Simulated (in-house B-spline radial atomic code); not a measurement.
# Yb²⁸⁺: excited configurations

Wanted: excitation energies of Yb²⁸⁺ as differences of total energies (ΔSCF).

The numbers are computed with in-house B-spline radial atomic code version 1 (Dirac-Hartree-Fock, average of configuration, Fermi nucleus, basis-set limit), except any that are marked as measured or tabulated.

### Step 1. The system

```
element       : ytterbium (Z = 70)
charge        : +28
electrons     : 42
configuration : [Kr] 4d6
Hamiltonian   : Dirac-Coulomb
nucleus       : Fermi, rms radius 5.311 fm
```

The outer shells:

[Kr] 4d6
```
[Kr] core
4d [↑↓][↑ ][↑ ][↑ ][↑ ]
```

The boxes draw the filling by Hund's rule, which heavy ions in jj coupling don't follow; these runs average over all states of the configuration.

The run's settings:

```ini
Z = 70
electrons = 42.0
configuration = [Kr] 4d6
hamiltonian = dirac
method = hf
spin_polarised = False
nucleus = fermi
rms_radius = 5.3108
mass_number = 174
atomic_mass = 173.938867545
speed_of_light = 137.035999084
```

From the earlier run of the reference: total energy -13689.750236 hartree. Levels, eight at most:

```
orbital  occupation  energy (eV)  <r> (bohr)
  3p3/2           4     -2976.87      0.2179
  3d3/2           4     -2600.86      0.1918
  3d5/2           6     -2551.42      0.1960
  4s1/2           2     -1397.20      0.4539
  4p1/2           2     -1298.60      0.4548
  4p3/2           4     -1234.58      0.4765
  4d3/2         2.4     -1080.48      0.4734
  4d5/2         3.6     -1067.43      0.4800
```

### Step 2. Configuration [Ar] 3d10 4s2 4p5 4d6 8d1

Settings: those of step 1 with these lines changed.

```diff
@@ -2,3 +2,3 @@
 electrons = 42.0
-configuration = [Kr] 4d6
+configuration = [Ar] 3d10 4s2 4p5 4d6 8d1
 hamiltonian = dirac
```

Main fields of the result record, rounded:

```text
status: converged
scf [iteration, energy, orbital gradient]:
  - [1, -13583.4067553, 5.9]
  - [2, -13648.2126913, 1.03]
  - [3, -13650.8618446, 0.395]
  - [4, -13651.2726371, 0.151]
  - [5, -13651.3441454, 0.035]
  - [6, -13651.347669, 0.000847]
  - [7, -13651.3476704, 1.12e-05]
  - [8, -13651.3476704, 2.44e-07]
energy [hartree]: {"total": -13651.3476704, "kinetic": 15204.8018097, "nuclear": -32248.2799188, "coulomb": 3636.96210905, "exact_exchange": -244.831670391}
breit [hartree]: {"gaunt": 15.67985, "retardation": -1.647386, "frequency_dependence": -0.2508492}
qed [hartree]: {"self_energy": 11.34275, "uehling": -2.003454, "wichmann_kroll": 0.0730526}
recoil [hartree]: 0.02767352
total_with_corrections [hartree]: -13628.1260342
orbitals [hartree, bohr; first row names the columns]:
  - ["name", "occ", "eps", "<r>"]
  - ["1s1/2", 2.0, -2306.2035, 0.01966]
  - ["2s1/2", 2.0, -427.50843, 0.082679]
  - ["2p1/2", 2.0, -408.6594, 0.068802]
  - ["2p3/2", 4.0, -370.09992, 0.076256]
  - ["3s1/2", 2.0, -127.7365, 0.21431]
  - ["3p1/2", 2.0, -119.47426, 0.20457]
  - ["3p3/2", 4.0, -111.03207, 0.21794]
  - ["3d3/2", 4.0, -97.26504, 0.19161]
  - ["3d5/2", 6.0, -95.443686, 0.19574]
  - ["4s1/2", 2.0, -52.512972, 0.45174]
  - ["4p1/2", 1.6667, -49.021303, 0.45199]
  - ["4p3/2", 3.3333, -46.641304, 0.47321]
  - ["4d3/2", 2.4, -40.942304, 0.46955]
  - ["4d5/2", 3.6, -40.454838, 0.47593]
  - ["8d3/2", 0.4, -7.7264409, 2.7214]
  - ["8d5/2", 0.6, -7.6903016, 2.7346]
sum_r [bohr^k]: {"-1": 460.7107, "1": 13.10145, "2": 12.47923}
energy_minus_base [hartree]: 38.4025651
energy_minus_base_with_corrections [hartree]: 38.3559226
```

Wall time 0.57 s (1 thread, shared host).

energy_minus_base is the energy less that of the reference run.

### Step 3. Configuration [Ar] 3d10 4s2 4p5 4d6 6g1

Settings: those of step 2 with these lines changed.

```diff
@@ -2,3 +2,3 @@
 electrons = 42.0
-configuration = [Ar] 3d10 4s2 4p5 4d6 8d1
+configuration = [Ar] 3d10 4s2 4p5 4d6 6g1
 hamiltonian = dirac
```

Result record:

```text
status: converged
scf [iteration, energy, orbital gradient]:
  - [1, -13587.7142786, 5.91]
  - [2, -13652.3978655, 1.05]
  - [3, -13655.2181036, 0.397]
  - [4, -13655.649114, 0.151]
  - [5, -13655.7225247, 0.0358]
  - [6, -13655.7263632, 0.000844]
  - [7, -13655.7263648, 1.3e-05]
  - [8, -13655.7263648, 2.59e-07]
energy [hartree]: {"total": -13655.7263648, "kinetic": 15209.1215608, "nuclear": -32271.3816535, "coulomb": 3651.39482258, "exact_exchange": -244.861094813}
breit [hartree]: {"gaunt": 15.67728, "retardation": -1.646915, "frequency_dependence": -0.2508448}
qed [hartree]: {"self_energy": 11.34273, "uehling": -2.003458, "wichmann_kroll": 0.07305274}
recoil [hartree]: 0.02769774
total_with_corrections [hartree]: -13632.5068213
orbitals [hartree, bohr; first row names the columns]:
  - ["name", "occ", "eps", "<r>"]
  - ["1s1/2", 2.0, -2305.8736, 0.01966]
  - ["2s1/2", 2.0, -427.17146, 0.082678]
  - ["2p1/2", 2.0, -408.32432, 0.068801]
  - ["2p3/2", 4.0, -369.76369, 0.076254]
  - ["3s1/2", 2.0, -127.37846, 0.2143]
  - ["3p1/2", 2.0, -119.1177, 0.20456]
  - ["3p3/2", 4.0, -110.67384, 0.21792]
  - ["3d3/2", 4.0, -96.91037, 0.19159]
  - ["3d5/2", 6.0, -95.088445, 0.19572]
  - ["4s1/2", 2.0, -52.15277, 0.45189]
  - ["4p1/2", 1.6667, -48.662016, 0.45216]
  - ["4p3/2", 3.3333, -46.284373, 0.47342]
  - ["4d3/2", 2.4, -40.5863, 0.46986]
  - ["4d5/2", 3.6, -40.099472, 0.47625]
  - ["6g7/2", 0.44444, -12.087429, 1.4385]
  - ["6g9/2", 0.55556, -12.081119, 1.4398]
sum_r [bohr^k]: {"-1": 461.0407, "1": 11.81422, "2": 6.496025}
energy_minus_base [hartree]: 34.0238707
energy_minus_base_with_corrections [hartree]: 33.9751356
```

Run time: 0.68 s. Hardware: 1 thread, shared host.

### Step 4. Run with [Kr] 4d5 6g1

Settings: those of step 3 with these lines changed.

```diff
@@ -2,3 +2,3 @@
 electrons = 42.0
-configuration = [Ar] 3d10 4s2 4p5 4d6 6g1
+configuration = [Kr] 4d5 6g1
 hamiltonian = dirac
```

Result record:

```text
status: converged
scf [iteration, energy, orbital gradient]:
  - [1, -13594.3637958, 5.17]
  - [2, -13659.2554222, 1.03]
  - [3, -13661.9626307, 0.394]
  - [4, -13662.3813964, 0.15]
  - [5, -13662.4539083, 0.0352]
  - [6, -13662.4575363, 0.00052]
  - [7, -13662.4575373, 1.74e-05]
  - [8, -13662.4575373, 2.54e-07]
energy [hartree]: {"total": -13662.4575373, "kinetic": 15218.6675426, "nuclear": -32288.149659, "coulomb": 3653.25478579, "exact_exchange": -246.230206725}
breit [hartree]: {"gaunt": 15.71227, "retardation": -1.651994, "frequency_dependence": -0.2525673}
qed [hartree]: {"self_energy": 11.34668, "uehling": -2.003631, "wichmann_kroll": 0.07306122}
recoil [hartree]: 0.02771759
total_with_corrections [hartree]: -13639.2060012
orbitals [hartree, bohr; first row names the columns]:
  - ["name", "occ", "eps", "<r>"]
  - ["1s1/2", 2.0, -2305.6967, 0.01966]
  - ["2s1/2", 2.0, -427.15067, 0.082682]
  - ["2p1/2", 2.0, -408.29044, 0.068801]
  - ["2p3/2", 4.0, -369.73946, 0.076253]
  - ["3s1/2", 2.0, -127.37615, 0.21427]
  - ["3p1/2", 2.0, -119.12744, 0.20429]
  - ["3p3/2", 4.0, -110.68108, 0.2176]
  - ["3d3/2", 4.0, -96.892449, 0.19159]
  - ["3d5/2", 6.0, -95.07003, 0.19572]
  - ["4s1/2", 2.0, -52.259051, 0.45183]
  - ["4p1/2", 2.0, -48.613033, 0.45246]
  - ["4p3/2", 4.0, -46.230774, 0.47382]
  - ["4d3/2", 2.0, -40.638493, 0.46976]
  - ["4d5/2", 3.0, -40.151087, 0.47619]
  - ["6g7/2", 0.44444, -12.084041, 1.4389]
  - ["6g9/2", 0.55556, -12.077782, 1.4402]
sum_r [bohr^k]: {"-1": 461.2802, "1": 11.80711, "2": 6.486843}
energy_minus_base [hartree]: 27.2926982
energy_minus_base_with_corrections [hartree]: 27.2759556
```

Wall time 0.55 s (1 thread, shared host).

### Step 5. Configuration [Ar] 3d9 4s2 4p6 4d6 5s1

Settings: those of step 4 with these lines changed.

```diff
@@ -2,3 +2,3 @@
 electrons = 42.0
-configuration = [Kr] 4d5 6g1
+configuration = [Ar] 3d9 4s2 4p6 4d6 5s1
 hamiltonian = dirac
```

Result record:

```text
status: converged
scf [iteration, energy, orbital gradient]:
  - [1, -13551.5859629, 5.06]
  - [2, -13619.4480146, 0.94]
  - [3, -13622.2962215, 0.36]
  - [4, -13622.7375922, 0.138]
  - [5, -13622.8148397, 0.0314]
  - [6, -13622.8185303, 0.000503]
  - [7, -13622.8185314, 1.84e-05]
  - [8, -13622.8185314, 3.44e-07]
energy [hartree]: {"total": -13622.8185314, "kinetic": 15183.0809527, "nuclear": -32179.0651362, "coulomb": 3614.67267224, "exact_exchange": -241.507020068}
breit [hartree]: {"gaunt": 15.65947, "retardation": -1.647251, "frequency_dependence": -0.2526743}
qed [hartree]: {"self_energy": 11.36797, "uehling": -2.007108, "wichmann_kroll": 0.07318557}
recoil [hartree]: 0.02773521
total_with_corrections [hartree]: -13599.5971997
orbitals [hartree, bohr; first row names the columns]:
  - ["name", "occ", "eps", "<r>"]
  - ["1s1/2", 2.0, -2307.4104, 0.019661]
  - ["2s1/2", 2.0, -428.88055, 0.082647]
  - ["2p1/2", 2.0, -410.02328, 0.068771]
  - ["2p3/2", 4.0, -371.45668, 0.07621]
  - ["3s1/2", 2.0, -128.2548, 0.21348]
  - ["3p1/2", 2.0, -120.01298, 0.20346]
  - ["3p3/2", 4.0, -111.48858, 0.21666]
  - ["3d3/2", 3.6, -98.037672, 0.19013]
  - ["3d5/2", 5.4, -96.192982, 0.1942]
  - ["4s1/2", 2.0, -52.341271, 0.44911]
  - ["4p1/2", 2.0, -48.694102, 0.44957]
  - ["4p3/2", 4.0, -46.273581, 0.47095]
  - ["4d3/2", 2.4, -40.62625, 0.46641]
  - ["4d5/2", 3.6, -40.128388, 0.4729]
  - ["5s1/2", 1.0, -27.199899, 0.81323]
sum_r [bohr^k]: {"-1": 459.7219, "1": 11.39688, "2": 5.029755}
energy_minus_base [hartree]: 66.9317041
energy_minus_base_with_corrections [hartree]: 66.8847571
```

It took 0.44 s on 1 thread, shared host.

Radial density 4πr²n(r) and radial functions P(r) = rR(r):

| r (bohr) | 4πr²n | 3d5/2 | 4d5/2 | 5s1/2 |
| --- | --- | --- | --- | --- |
| 0.00167 | 13.50 | 0.0001 | 0.0000 | 0.1289 |
| 0.00246 | 23.54 | 0.0002 | 0.0001 | 0.1686 |
| 0.00365 | 39.29 | 0.0008 | 0.0004 | 0.2142 |
| 0.00540 | 60.34 | 0.0023 | 0.0014 | 0.2572 |
| 0.00798 | 82.66 | 0.0070 | 0.0041 | 0.2815 |
| 0.0118 | 96.88 | 0.0205 | 0.0120 | 0.2593 |
| 0.0175 | 94.67 | 0.0578 | 0.0338 | 0.1522 |
| 0.0259 | 86.74 | 0.1533 | 0.0893 | -0.0599 |
| 0.0383 | 101.2 | 0.3734 | 0.2156 | -0.3225 |
| 0.0566 | 125.8 | 0.8075 | 0.4572 | -0.4399 |
| 0.0838 | 107.8 | 1.4844 | 0.8001 | -0.1510 |
| 0.124 | 95.82 | 2.1627 | 1.0147 | 0.4495 |
| 0.183 | 105.5 | 2.2870 | 0.6270 | 0.5419 |
| 0.271 | 51.81 | 1.5481 | -0.5590 | -0.3951 |
| 0.401 | 44.81 | 0.5603 | -1.5987 | -0.8069 |
| 0.594 | 23.98 | 0.0840 | -1.3130 | 0.6203 |
| 0.879 | 3.600 | 0.0036 | -0.4028 | 1.3647 |
| 1.30 | 0.2288 | 0.0000 | -0.0347 | 0.4679 |
| 1.92 | 0.0008568 | 0.0000 | -0.0005 | 0.0292 |
| 2.85 | 2.508e-08 | 0.0000 | 0.0000 | 0.0002 |

Clear maxima of the radial density (full grid of the record): 0.014, 0.057, 0.15, 0.40 bohr.

### Step 6. Configuration [Kr] 4d5 8g1

Settings: those of step 5 with these lines changed.

```diff
@@ -2,3 +2,3 @@
 electrons = 42.0
-configuration = [Ar] 3d9 4s2 4p6 4d6 5s1
+configuration = [Kr] 4d5 8g1
 hamiltonian = dirac
```

Result record:

```text
status: converged
scf [iteration, energy, orbital gradient]:
  - [1, -13588.9654018, 5.17]
  - [2, -13653.9655068, 1.03]
  - [3, -13656.6469761, 0.394]
  - [4, -13657.0627837, 0.15]
  - [5, -13657.1350472, 0.0353]
  - [6, -13657.138629, 0.000531]
  - [7, -13657.13863, 1.67e-05]
  - [8, -13657.13863, 2.35e-07]
energy [hartree]: {"total": -13657.13863, "kinetic": 15213.3760701, "nuclear": -32262.3682932, "coulomb": 3638.03517394, "exact_exchange": -246.18158092}
breit [hartree]: {"gaunt": 15.71271, "retardation": -1.652045, "frequency_dependence": -0.252579}
qed [hartree]: {"self_energy": 11.34677, "uehling": -2.003642, "wichmann_kroll": 0.07306161}
recoil [hartree]: 0.0276992
total_with_corrections [hartree]: -13633.8866538
orbitals [hartree, bohr; first row names the columns]:
  - ["name", "occ", "eps", "<r>"]
  - ["1s1/2", 2.0, -2306.0657, 0.01966]
  - ["2s1/2", 2.0, -427.52212, 0.082683]
  - ["2p1/2", 2.0, -408.66139, 0.068801]
  - ["2p3/2", 4.0, -370.11071, 0.076253]
  - ["3s1/2", 2.0, -127.75135, 0.21428]
  - ["3p1/2", 2.0, -119.50237, 0.2043]
  - ["3p3/2", 4.0, -111.0562, 0.2176]
  - ["3d3/2", 4.0, -97.266921, 0.19159]
  - ["3d5/2", 6.0, -95.444587, 0.19572]
  - ["4s1/2", 2.0, -52.62471, 0.45167]
  - ["4p1/2", 2.0, -48.97793, 0.45228]
  - ["4p3/2", 4.0, -46.593273, 0.47359]
  - ["4d3/2", 2.0, -41.000208, 0.46946]
  - ["4d5/2", 3.0, -40.512115, 0.47588]
  - ["8g7/2", 0.44444, -6.7628826, 2.8609]
  - ["8g9/2", 0.55556, -6.7597938, 2.8626]
sum_r [bohr^k]: {"-1": 460.9119, "1": 13.22624, "2": 13.41461}
energy_minus_base [hartree]: 32.6116055
energy_minus_base_with_corrections [hartree]: 32.595303
```

It took 0.64 s on 1 thread, shared host.

### Step 7. The excitation energies

| net move | configuration | energy above the reference (eV) | with Breit, QED, recoil (eV) | largest <r> (bohr) |
| --- | --- | --- | --- | --- |
| 4d → 6g | [Kr] 4d5 6g1 | 742.67 | 742.22 | 1.44 |
| 4d → 8g | [Kr] 4d5 8g1 | 887.41 | 886.96 | 2.86 |
| 4p → 6g | [Ar] 3d10 4s2 4p5 4d6 6g1 | 925.84 | 924.51 | 1.44 |
| 4p → 8d | [Ar] 3d10 4s2 4p5 4d6 8d1 | 1044.99 | 1043.72 | 2.73 |
| 3d → 5s | [Ar] 3d9 4s2 4p6 4d6 5s1 | 1821.30 | 1820.03 | 0.813 |

Quantum defects of the promoted electron, δ = n − ζ/√(−2ε) with ζ = 29 and ε its orbital energy in hartree:

| promotion | δ |
| --- | --- |
| 4d → 6g | 0.100 |
| 4d → 8g | 0.114 |
| 4p → 6g | 0.101 |
| 4p → 8d | 0.612 |
| 3d → 5s | 1.068 |

The lowest of them is 4d → 6g at 742.67 eV and the highest 3d → 5s at 1821.30 eV. 1 of them lies more than 2 % above the ionisation threshold that Koopmans' theorem gives (1067.43 eV), where such states can decay by emitting an electron. Two partly filled shells share a symmetry and can mix in the average, which may lower the energy, for: 4p → 8d; 3d → 5s. These are averages over configurations, without correlation, not spectroscopic levels.
